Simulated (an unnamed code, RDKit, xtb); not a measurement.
**AlSbH5Te: from the formula to a structure**

Given the formula AlSbH5Te (odd number of electrons) and nothing else, which arrangement of the atoms is the most stable in the gas at 298.15 K, and what are its properties?

The funnel: GFN2-xTB relaxations, single points with a density functional, relaxations at r2SCAN-D4/def2-SVP, harmonic vibrations, and a last energy at a higher level. All values are calculated.

5 further runs of the same task are left out: 5 set aside as unsound or not needed.

### Step 1. Possible bonding patterns

A program enumerates the bonding patterns with one Lewis structure each (two rings at most, one unusual centre or charged pair), with their diastereomers. O–O, O–halogen and N–halogen bonds and N–N–N chains are not drawn. That gives 13 candidates.

```csv
label,SMILES,spin
c036,[AlH3-][SbH2+][Te],doublet
c048,[SbH2][AlH][TeH2],doublet
c060,[AlH2-]1[SbH2][TeH+]1,doublet
c245,[SbH3][AlH][TeH],doublet
c269,[AlH2][SbH2][TeH],doublet
c635,[AlH2][SbH][TeH2],doublet
c638,[AlH2][Te][SbH3],doublet
c670,[AlH3-][TeH+][SbH],doublet
c675,[SbH][AlH2-][TeH2+],doublet
c861,[AlH3-][SbH+]=[TeH],doublet
c867,[AlH3-][Te+]=[SbH2],doublet
c980,[AlH2][TeH][SbH2],doublet
c986,[SbH3+][AlH2-][Te],doublet
```

Candidates are built by distance geometry, with a force field where one applies, in up to four conformers (letters a to d). 6 starts with atoms placed at random are added, to find patterns that the rules miss.

### Step 2. First filter: tight binding

All 32 starts are relaxed the same way. One of them, c745 (atoms placed at random), in full:

File start.xyz:

```xyz
8
c745
Al    -0.275420    -0.257480     0.821320
Sb     0.075750     1.094860    -0.977250
Te     1.342610    -1.907980     0.363320
H     -0.130480     1.274980     1.980460
H     -0.008160    -1.184940    -1.149200
H     -1.627010     0.032050    -0.211940
H      1.299040     1.791230     0.949140
H     -1.290670    -0.801770    -0.830640
```

Launch:

```console
$ xtb start.xyz --gfn 2 --opt --uhf 1
```

The log of the run, shortened:

```text
* xtb version 6.7.1
[...]
          :  # basis functions                  35          :
[...]
          :  # electrons                        19          :
[...]
          :  Hamiltonian                  GFN2-xTB          :
[...]
          :  net charge                          0          :
          :  unpaired electrons                  1          :
[...]
   *** convergence criteria satisfied after 26 iterations ***
[...]
   *** GEOMETRY OPTIMIZATION CONVERGED AFTER 97 ITERATIONS ***
[...]
   *** convergence criteria satisfied after 3 iterations ***
[...]
         ::                     SUMMARY                     ::
         :::::::::::::::::::::::::::::::::::::::::::::::::::::
         :: total energy              -8.935004932040 Eh    ::
         :: gradient norm              0.000951357098 Eh/a0 ::
         :: HOMO-LUMO gap              0.428396862433 eV    ::
         ::.................................................::
         :: SCC energy                -8.988133451426 Eh    ::
         :: -> isotropic ES            0.047058279970 Eh    ::
         :: -> anisotropic ES          0.001329544154 Eh    ::
         :: -> anisotropic XC         -0.012916133234 Eh    ::
         :: -> dispersion             -0.008277734671 Eh    ::
         :: repulsion energy           0.053128519386 Eh    ::
         :: add. restraining           0.000000000000 Eh    ::
         :: total charge               0.000000000000 e     ::
         :::::::::::::::::::::::::::::::::::::::::::::::::::::
[...]
        10        0.9997           -0.3345148              -9.1026 (HOMO)
        11        0.0003           -0.3187715              -8.6742 (LUMO)
[...]
     #   Z          covCN         q      C6AA      α(0)
     1  13          4.084     0.347    93.847    19.741
     2  51          1.593     0.351   398.104    39.150
     3  52          1.798    -0.008   422.209    37.981
     4   1          0.881    -0.210    11.675     5.349
     5   1          0.735     0.022     2.820     2.655
     6   1          0.876    -0.239    14.370     5.935
     7   1          0.864    -0.293    21.446     7.254
     8   1          0.735     0.031     2.690     2.593
[...]
     #   Z sym  total        # sym  WBO       # sym  WBO       # sym  WBO
 ---------------------------------------------------------------------------
     1  13      3.260 --     6      0.880     4      0.866     7      0.830
                             3      0.522     2      0.160
     2  51      2.049 --     3      1.701     1      0.160
     3  52      2.281 --     2      1.701     1      0.522
     4   1      0.956 --     1      0.866
     5   1      0.999 --     8      0.929
     6   1      0.943 --     1      0.880
     7   1      0.914 --     1      0.830
     8   1      0.993 --     5      0.929
 ---------------------------------------------------------------------------
[...]
molecular dipole:
                 x           y           z       tot (Debye)
 q only:        0.999      -1.129      -1.848
   full:        0.157      -0.483      -2.213       5.771
molecular quadrupole (traceless):
[...]
          | TOTAL ENERGY               -8.935004932040 Eh   |
          | GRADIENT NORM               0.000951357098 Eh/α |
          | HOMO-LUMO GAP               0.428396862433 eV   |
           -------------------------------------------------
[...]
```

### Step 3. Distinct minima at GFN2-xTB

32 of the 32 relaxations converged; 10 ended on a minimum already found. 22 distinct structures remain:

| label | start | SMILES after | spin | energy (kcal/mol) | note |
| --- | --- | --- | --- | --- | --- |
| c670b | drawn | [AlH3][TeH][SbH] ‡ | doublet | 0.0 |  |
| c107 | random and drawn | [AlH3][TeH][SbH] ‡ | doublet | 1.6 |  |
| c861a | drawn | [AlH3][SbH][TeH] ‡ | doublet | 4.6 |  |
| c745 | random | [AlH3]1[Sb][Te]1.[H][H] ‡ | doublet | 9.1 | fell apart |
| c638b | drawn | [AlH3][Te][SbH2] ‡ | doublet | 12.7 | bonds changed |
| c867a | drawn | [AlH3][Te][SbH2] ‡ | doublet | 13.1 |  |
| c635a | drawn | [AlH3]1[Sb][TeH2]1 ‡ | doublet | 18.1 | bonds changed |
| c036a | drawn | [AlH3][SbH2][Te] ‡ | doublet | 20.7 |  |
| c269a | drawn | [SbH2][AlH2][TeH] ‡ | doublet | 23.5 | bonds changed |
| c980b | drawn | [SbH2][AlH2][TeH] ‡ | doublet | 23.5 | bonds changed |
| c048a | drawn | [SbH2][AlH2][TeH] ‡ | doublet | 23.9 | bonds changed |
| c060a | drawn | [SbH2][AlH2][TeH] ‡ | doublet | 24.3 | bonds changed |
| c158 | random | [SbH2][AlH2][TeH] ‡ | doublet | 24.6 |  |
| c238 | random | [TeH][AlH2]1[H][SbH]1 ‡ | doublet | 25.5 | H-bridged |
| c245b | drawn | [TeH][AlH2]1[H][SbH]1 ‡ | doublet | 26.2 | H-bridged |
| c675b | drawn | [SbH][AlH2][TeH2] ‡ | doublet | 36.1 |  |
| c986a | drawn | [SbH3][AlH2][Te] ‡ | doublet | 36.1 |  |
| c987 | random | [H][H].[Sb][AlH2][TeH] ‡ | doublet | 38.5 | fell apart |
| c269b | drawn | [AlH2]1[SbH2][TeH]1 ‡ | doublet | 41.9 | bonds changed |
| c245a | drawn | [SbH3][AlH][TeH] | doublet | 61.3 |  |
| c048b | drawn | [SbH2][AlH][TeH2] | doublet | 68.4 |  |
| c044 | random | [H][H].[Sb][AlH][TeH2] ‡ | doublet | 70.4 | fell apart |

‡ marks the bonded skeleton alone, with all bonds drawn single: no Lewis structure was assigned that passes a check against the bond lengths.

GFN2-xTB has no spin polarisation, so it can't rank spin states and is rough for open shells.

### Step 4. Second filter: single points

A choice of the minima (the low ones first, few conformers of a pattern, up to a cap) and the lowest that fell apart get a single point at r2SCAN-D4/def2-SVP on the tight-binding geometry, and one at HF/STO-3G for comparison. Within 40 kcal/mol but not screened, among others: c048a, c060a, c158. The first, c670b:

File input.yaml:

```yaml
crystal:
  periodic: [false, false, false]
  atoms:
    - {symbol: Al, position_ang: [0.173678, 0.835626, -0.610566]}
    - {symbol: Sb, position_ang: [1.834684, -2.167660, -0.802130]}
    - {symbol: Te, position_ang: [0.572904, -1.035273, 1.353355]}
    - {symbol: H, position_ang: [-0.617967, -0.086069, -1.617510]}
    - {symbol: H, position_ang: [-0.584284, 1.897393, 0.256271]}
    - {symbol: H, position_ang: [1.690716, 1.101659, -0.966339]}
    - {symbol: H, position_ang: [1.922844, -0.202994, 1.765505]}
    - {symbol: H, position_ang: [0.624440, -3.397550, -0.762658]}
basis:
  gaussian: {orbitals: def2-SVP}
total_charge: 0
scf: {lower_state_search: off}
magnetization: {spin_polarized: true, initial_magnetization: 1}
hamiltonian: {xc: {name: r2SCAN}, dispersion: d4}
```

Launch:

```console
$ dft run input.yaml --threads 2 --pin off --max-ram 4350MiB --events-out events.jsonl --progress --plain --runs-dir runs
```

The log of the run, shortened:

```text
Warning: RAYON_NUM_THREADS=2 ignored (pool sized by the plan → 2); use --threads N
Functional definition: r2SCAN
  name "r2SCAN"
[...]
1119 factors; their error is unknown
[...]
mean field -20510.94296401 eV, -753.7632511109 hartree, gradient 9.9e-6 eV, S^2 0.755791; 0 other end points of the search recorded, 0 dependent functions left out
reference -20510.94297827 eV, -753.7632516351 hartree; 33, 32 occupied and 62, 63 virtual orbitals, 1119 factors
Total energy: -20510.99803598 eV, -753.7652749686 hartree
Checks for a lower state left out: stability, starts, cluster_reference, orbital_swaps, neighbouring_geometries, increment
```

Run time: 4.2 s. Hardware: 2 threads of Arm Neoverse V1, shared host.

Relative energies in kcal/mol, each column from its lowest structure that stays in one piece:

```csv
label,SMILES,spin,GFN2-xTB,HF/STO-3G,r2SCAN-D4/def2-SVP
c107,[AlH3][TeH][SbH] ‡,doublet,1.6,19.3,0.0
c670b,[AlH3][TeH][SbH] ‡,doublet,0.0,23.5,0.3
c638b,[AlH3][Te][SbH2] ‡,doublet,12.7,22.4,1.8
c986a,[SbH3][AlH2][Te] ‡,doublet,36.1,0.0,1.9
c980b,[SbH2][AlH2][TeH] ‡,doublet,23.5,22.5,4.5
c269a,[SbH2][AlH2][TeH] ‡,doublet,23.5,22.4,4.6
c867a,[AlH3][Te][SbH2] ‡,doublet,13.1,23.9,5.9
c745,[AlH3]1[Sb][Te]1.[H][H] ‡,doublet,9.1,51.8,7.4
c245b,[TeH][AlH2]1[H][SbH]1 ‡,doublet,26.2,44.0,7.9
c861a,[AlH3][SbH][TeH] ‡,doublet,4.6,41.1,8.3
c238,[TeH][AlH2]1[H][SbH]1 ‡,doublet,25.5,46.2,8.4
c675b,[SbH][AlH2][TeH2] ‡,doublet,36.1,38.8,8.8
c036a,[AlH3][SbH2][Te] ‡,doublet,20.7,11.6,10.7
c635a,[AlH3]1[Sb][TeH2]1 ‡,doublet,18.1,93.8,29.4
```

‡ marks the bonded skeleton alone, with all bonds drawn single: no Lewis structure was assigned that passes a check against the bond lengths.

Measured from c107, GFN2-xTB misplaces c986a by 33 kcal/mol against r2SCAN-D4/def2-SVP, so minima dropped on its energies alone could hide the lowest isomer.

### Step 5. Patterns that tight binding lost

Some ordinary bonding patterns rearranged or fell apart under GFN2-xTB. Their starts are relaxed at r2SCAN-D4/def2-SVP instead (label ending in r). The first, c269ar:

File input.yaml:

```yaml
crystal:
  periodic: [false, false, false]
  atoms:
    - {symbol: Al, position_ang: [-0.649210, 0.633779, 0.004340]}
    - {symbol: Sb, position_ang: [1.868838, -0.148793, 0.357381]}
    - {symbol: Te, position_ang: [1.702905, -2.032072, -1.711763]}
    - {symbol: H, position_ang: [-1.357710, 0.448320, -1.381206]}
    - {symbol: H, position_ang: [-1.463926, 1.144666, 1.273728]}
    - {symbol: H, position_ang: [3.115034, 0.817676, -0.487946]}
    - {symbol: H, position_ang: [2.164379, -1.290413, 1.586947]}
    - {symbol: H, position_ang: [0.424664, -2.820470, -0.906126]}
basis:
  gaussian:
    orbitals: def2-SVP
magnetization:
  spin_polarized: true
  initial_magnetization: 1
hamiltonian:
  xc: r2scan
  dispersion: d4
relax:
  f_tol: 0.01
```

Launch:

```console
$ dft run input.yaml --threads 2 --pin off --max-ram 4350MiB --events-out events.jsonl --progress --plain --runs-dir runs
```

The log of the run, shortened:

```text
Warning: RAYON_NUM_THREADS=2 ignored (pool sized by the plan → 2); use --threads N
[...]
[... 2 set-up lines as earlier in the session ...]
[...]
1119 factors; their error is unknown
[...]
mean field -20509.16923163 eV, -753.6980676481 hartree, gradient 3.0e-5 eV, S^2 0.759276; 4 other end points of the search recorded, 0 dependent functions left out
[...]
reference -20509.16924635 eV, -753.6980681890 hartree; 33, 32 occupied and 62, 63 virtual orbitals, 1119 factors
relax step   1: F+E_penalty+E_count = -20509.22049875 eV  Δ(F+E_penalty+E_count) = +0.000e0 eV  max|allowed force component| = 1.056e0 eV/Å  Δτ_max = 0.0000 Å  (93 SCF iters, accepted)
[...]
relax step   5: F+E_penalty+E_count = -20510.05207302 eV  Δ(F+E_penalty+E_count) = -5.320e-2 eV  max|allowed force component| = 2.629e-1 eV/Å  Δτ_max = 0.1006 Å  (36 SCF iters, accepted)
[...]
reference -20510.07586531 eV, -753.7313858214 hartree; 33, 32 occupied and 62, 63 virtual orbitals, 1119 factors
Total energy: -20510.12575840 eV, -753.7332193586 hartree
Atom 0 at    -1.104056     0.299630     0.212205 Å, force    -0.000215     0.000064     0.001654 eV/Å
Atom 1 at     1.600552    -0.243302     0.125840 Å, force     0.003515    -0.002477     0.000625 eV/Å
Atom 2 at     2.100281    -2.467435    -1.434517 Å, force    -0.001084     0.002389     0.000661 eV/Å
Atom 3 at    -1.396589     0.699571    -1.308343 Å, force    -0.000214    -0.000254    -0.001342 eV/Å
Atom 4 at    -1.130172     1.374516     1.399621 Å, force    -0.000506    -0.000422    -0.000774 eV/Å
Atom 5 at     3.024690     0.589228    -0.368413 Å, force    -0.000244    -0.000333     0.000142 eV/Å
Atom 6 at     2.252131    -0.750891     1.618940 Å, force    -0.000860     0.000674    -0.001384 eV/Å
Atom 7 at     0.458137    -2.748624    -1.509979 Å, force    -0.000393     0.000360     0.000418 eV/Å
Dipole moment:     0.421971    -0.180033     0.035849 e Å
```

Wall time 2.5 min (2 threads of Arm Neoverse V1, shared host).

Energies at r2SCAN-D4/def2-SVP after that relaxation, from the lowest structure of the screen (which was not relaxed at this level):

| label | SMILES | spin | energy (kcal/mol) |
| --- | --- | --- | --- |
| c269ar | [AlH2][SbH2][TeH] | doublet | 20.5 |
| c638ar | [AlH2][Te][SbH3] | doublet | 1.8 |

### Step 6. Third filter: density-functional geometries

6 candidates are relaxed at r2SCAN-D4/def2-SVP (chosen among the lowest in one piece). The first, c107:

File input.yaml:

```yaml
crystal:
  periodic: [false, false, false]
  atoms:
    - {symbol: Al, position_ang: [-0.271338, -0.416575, -1.457344]}
    - {symbol: Sb, position_ang: [-0.399956, 0.383786, 2.105289]}
    - {symbol: Te, position_ang: [1.598575, 0.645192, 0.242947]}
    - {symbol: H, position_ang: [-1.478909, 0.980796, 0.912535]}
    - {symbol: H, position_ang: [0.694755, -0.893027, -2.597050]}
    - {symbol: H, position_ang: [-1.006576, 0.972168, -1.604135]}
    - {symbol: H, position_ang: [-0.941955, -1.494209, -0.525805]}
    - {symbol: H, position_ang: [2.427714, -0.633821, 0.853573]}
basis:
  gaussian:
    orbitals: def2-SVP
total_charge: 0
magnetization:
  spin_polarized: true
  initial_magnetization: 1
hamiltonian:
  xc: r2scan
  dispersion: d4
relax:
  f_tol: 0.003
```

Launch:

```console
$ dft run input.yaml --threads 2 --pin off --max-ram 4350MiB --events-out events.jsonl --progress --plain --runs-dir runs
```

The log of the run, shortened:

```text
Warning: RAYON_NUM_THREADS=2 ignored (pool sized by the plan → 2); use --threads N
[...]
[... 2 set-up lines as earlier in the session ...]
[...]
1119 factors; their error is unknown
[...]
mean field -20510.95736159 eV, -753.7637802122 hartree, gradient 7.6e-5 eV, S^2 0.755597; 0 other end points of the search recorded, 0 dependent functions left out
[...]
reference -20510.95737569 eV, -753.7637807303 hartree; 33, 32 occupied and 62, 63 virtual orbitals, 1119 factors
relax step   1: F+E_penalty+E_count = -20511.01268211 eV  Δ(F+E_penalty+E_count) = +0.000e0 eV  max|allowed force component| = 7.713e-1 eV/Å  Δτ_max = 0.0000 Å  (32 SCF iters, accepted)
[...]
relax step   5: F+E_penalty+E_count = -20511.13098579 eV  Δ(F+E_penalty+E_count) = -3.318e-2 eV  max|allowed force component| = 8.267e-2 eV/Å  Δτ_max = 0.1999 Å  (35 SCF iters, accepted)
[...]
reference -20511.08490657 eV, -753.7684674037 hartree; 33, 32 occupied and 62, 63 virtual orbitals, 1119 factors
Total energy: -20511.13891422 eV, -753.7704521484 hartree
Atom 0 at    -0.235204    -0.455893    -1.589410 Å, force    -0.000559    -0.000131    -0.000011 eV/Å
Atom 1 at    -0.434171     0.084670     2.203034 Å, force     0.001203    -0.000581     0.000988 eV/Å
Atom 2 at     1.487798     0.811897     0.301401 Å, force    -0.001634     0.001516    -0.000738 eV/Å
Atom 3 at    -1.461700     1.257784     1.476811 Å, force     0.000291     0.000221    -0.001397 eV/Å
Atom 4 at     0.845351    -1.153536    -2.538471 Å, force     0.000209     0.000548     0.000688 eV/Å
Atom 5 at    -0.946429     0.905236    -2.039400 Å, force    -0.000236    -0.000141     0.000102 eV/Å
Atom 6 at    -1.053634    -1.384693    -0.559727 Å, force    -0.000193     0.000181    -0.000651 eV/Å
Atom 7 at     2.420300    -0.521154     0.675772 Å, force     0.000918    -0.001614     0.001019 eV/Å
Dipole moment:     0.245612     0.147843     0.738551 e Å
```

Run time: 2.4 min. Hardware: 2 threads of Arm Neoverse V1, shared host.

Energy change by step (eV): 0.0000, -0.0011, -0.0474, -0.0851, -0.1183, -0.1231, -0.1242, -0.1250, -0.1253, -0.1254, -0.1257, -0.1258, -0.1258, -0.1260, -0.1261, -0.1261, -0.1262, -0.1262.

After the run. Bond lengths: Al1–Te3 2.855 Å, Sb2–Te3 2.800 Å, Sb2–H4 1.720 Å, Al1–H5 1.598 Å, Al1–H6 1.600 Å, Al1–H7 1.610 Å, Te3–H8 1.669 Å. Angles: Al1–Te3–Sb2 85.4°, Al1–Te3–H8 97.5°, Sb2–Te3–H8 91.4°, Te3–Al1–H5 100.3°, Te3–Al1–H6 94.4°, Te3–Al1–H7 98.0°, Te3–Sb2–H4 86.9°, H5–Al1–H6 120.3°, H5–Al1–H7 118.1°, H6–Al1–H7 116.4°.

### Step 7. After refinement

| label | spin | r2SCAN-D4/def2-SVP (kcal/mol) | r2SCAN-D4/def2-SVP, relaxed (kcal/mol) | time | note |
| --- | --- | --- | --- | --- | --- |
| c980b | doublet | 4.5 | 0.0 | 2.5 min |  |
| c670b | doublet | 0.3 | 7.9 | 3.9 min | same minimum as c107 |
| c107 | doublet | 0.0 | 7.9 | 2.4 min |  |
| c638b | doublet | 1.8 | 9.3 | 2.5 min |  |
| c986a | doublet | 1.9 | 9.3 | 1.7 min |  |
| c638ar | doublet | 1.8 | 12.6 | 1.8 min |  |

c980b: Bond lengths: Al1–Sb2 2.793 Å, Al1–Te3 2.624 Å, Al1–H4 1.589 Å, Al1–H5 1.589 Å, Te3–H6 1.667 Å, Sb2–H7 1.710 Å, Sb2–H8 1.709 Å. Angles: Sb2–Al1–Te3 86.0°, Al1–Sb2–H7 105.3°, Al1–Sb2–H8 104.8°, Sb2–Al1–H4 105.6°, Sb2–Al1–H5 104.8°, Te3–Al1–H4 114.9°, Te3–Al1–H5 111.2°, Al1–Te3–H6 91.5°, H7–Sb2–H8 93.5°, H4–Al1–H5 125.6°.

c670b: Bond lengths: Al1–Te3 2.855 Å, Sb2–Te3 2.800 Å, Al1–H4 1.600 Å, Al1–H5 1.599 Å, Al1–H6 1.610 Å, Te3–H7 1.670 Å, Sb2–H8 1.720 Å. Angles: Al1–Te3–Sb2 85.5°, Al1–Te3–H7 97.7°, Sb2–Te3–H7 91.3°, Te3–Al1–H4 94.3°, Te3–Al1–H5 100.3°, Te3–Al1–H6 98.1°, Te3–Sb2–H8 86.9°, H4–Al1–H5 120.3°, H4–Al1–H6 116.4°, H5–Al1–H6 118.2°.

c107: Bond lengths: Al1–Te3 2.855 Å, Sb2–Te3 2.800 Å, Sb2–H4 1.720 Å, Al1–H5 1.598 Å, Al1–H6 1.600 Å, Al1–H7 1.610 Å, Te3–H8 1.669 Å. Angles: Al1–Te3–Sb2 85.4°, Al1–Te3–H8 97.5°, Sb2–Te3–H8 91.4°, Te3–Al1–H5 100.3°, Te3–Al1–H6 94.4°, Te3–Al1–H7 98.0°, Te3–Sb2–H4 86.9°, H5–Al1–H6 120.3°, H5–Al1–H7 118.1°, H6–Al1–H7 116.4°.

c638b: Bond lengths: Al1–Te3 2.702 Å, Sb2–Te3 2.788 Å, Al1–H4 1.650 Å, Al1–H5 1.591 Å, Sb2–H6 1.723 Å, Sb2–H7 1.717 Å, Al1–H8 1.601 Å. Angles: Al1–Te3–Sb2 88.2°, Te3–Al1–H4 77.9°, Te3–Al1–H5 110.7°, Te3–Al1–H8 106.3°, Te3–Sb2–H6 92.4°, Te3–Sb2–H7 91.8°, H4–Al1–H5 116.1°, H4–Al1–H8 112.9°, H5–Al1–H8 123.1°, H6–Sb2–H7 90.9°.

### Step 8. Harmonic analysis of the finalists

The lowest few in one piece go on as finalists (c986a, c638ar drop out). Harmonic vibrations at r2SCAN-D4/def2-SVP test each finalist and give the zero-point energy and the thermal terms. The first, c980b:

File input.yaml:

```yaml
crystal:
  periodic: [false, false, false]
  atoms:
    - {symbol: Al, position_ang: [-0.342593, 0.289239, -0.645519]}
    - {symbol: Sb, position_ang: [0.870422, -2.210081, -0.360136]}
    - {symbol: Te, position_ang: [1.393546, 1.130636, 1.133079]}
    - {symbol: H, position_ang: [-0.044251, 0.742168, -2.138703]}
    - {symbol: H, position_ang: [-1.785746, 0.114377, -0.003115]}
    - {symbol: H, position_ang: [2.552792, 1.361139, -0.042751]}
    - {symbol: H, position_ang: [2.550544, -1.911002, -0.461059]}
    - {symbol: H, position_ang: [0.915400, -2.483371, 1.325921]}
basis:
  gaussian: {orbitals: def2-SVP}
magnetization: {spin_polarized: true, initial_magnetization: 1}
hamiltonian: {xc: {name: r2SCAN}, dispersion: d4}
scf: {lower_state_search: off}
phonons: {}
```

Launch:

```console
$ dft run input.yaml --threads 2 --pin off --max-ram 4350MiB --events-out events.jsonl --progress --plain --runs-dir runs
```

The log of the run, shortened:

```text
Warning: RAYON_NUM_THREADS=2 ignored (pool sized by the plan → 2); use --threads N
[... 2 set-up lines as earlier in the session ...]
[...]
1119 factors; their error is unknown
[...]
mean field -20511.42899217 eV, -753.7811123164 hartree, gradient 4.5e-6 eV, S^2 0.755875; 0 other end points of the search recorded, 0 dependent functions left out
[...]
reference -20511.42900619 eV, -753.7811128314 hartree; 33, 32 occupied and 62, 63 virtual orbitals, 1119 factors
[...]
1119 factors; their error is unknown
mean field -20511.42893920 eV, -753.7811103698 hartree, gradient 1.4e-6 eV, S^2 0.755874; 0 other end points of the search recorded, 0 dependent functions left out
[...]
reference -20511.42895321 eV, -753.7811108847 hartree; 33, 32 occupied and 62, 63 virtual orbitals, 1119 factors
[...]
1119 factors; their error is unknown
[...]
Atom 1 at     0.870422    -2.210081    -0.360136 Å, force    -0.002429     0.001421    -0.000491 eV/Å
Atom 2 at     1.393546     1.130636     1.133079 Å, force    -0.000768    -0.000531    -0.000131 eV/Å
Atom 3 at    -0.044251     0.742168    -2.138703 Å, force    -0.000307    -0.000466     0.000297 eV/Å
Atom 4 at    -1.785746     0.114377    -0.003115 Å, force    -0.000346     0.000730    -0.000797 eV/Å
Atom 5 at     2.552792     1.361139    -0.042751 Å, force     0.000193    -0.000107    -0.000063 eV/Å
Atom 6 at     2.550544    -1.911002    -0.461059 Å, force     0.000393    -0.000478     0.001352 eV/Å
Atom 7 at     0.915400    -2.483371     1.325921 Å, force     0.002317     0.000278    -0.000964 eV/Å
Dipole moment:     0.210669    -0.183718     0.039403 e Å
Vibrations: 67.56 127.71 200.87 229.46 279.58 318.70 377.59 399.79 489.91 536.75 567.82 716.26 825.02 1910.98 1928.14 1964.00 1980.77 2130.00 cm⁻¹, zero-point energy 0.933037 eV
Checks for a lower state left out: stability, starts, cluster_reference, orbital_swaps, neighbouring_geometries, increment
```

It took 2.9 min on 2 threads of Arm Neoverse V1, shared host.

### Step 9. Zero-point energy and free-energy terms

At 298.15 K and 1 atm, ideal gas, rigid rotor and harmonic oscillator:

```csv
label,SMILES,spin,point group,lowest mode (cm⁻¹),zero-point (kcal/mol),G − E (kcal/mol)
c980b,[SbH2][AlH2][TeH] ‡,doublet,C1,68,21.5,-1.0
c107,[AlH3][TeH][SbH] ‡,doublet,C1,36,21.2,-2.1
c638b,[AlH3][Te][SbH2] ‡,doublet,C1,56,21.0,-1.8
```

Chiral structures get −RT ln 2 for their mirror image.

‡ marks the bonded skeleton alone, with all bonds drawn single: no Lewis structure was assigned that passes a check against the bond lengths.

(Part 1 of 2 ends here.)
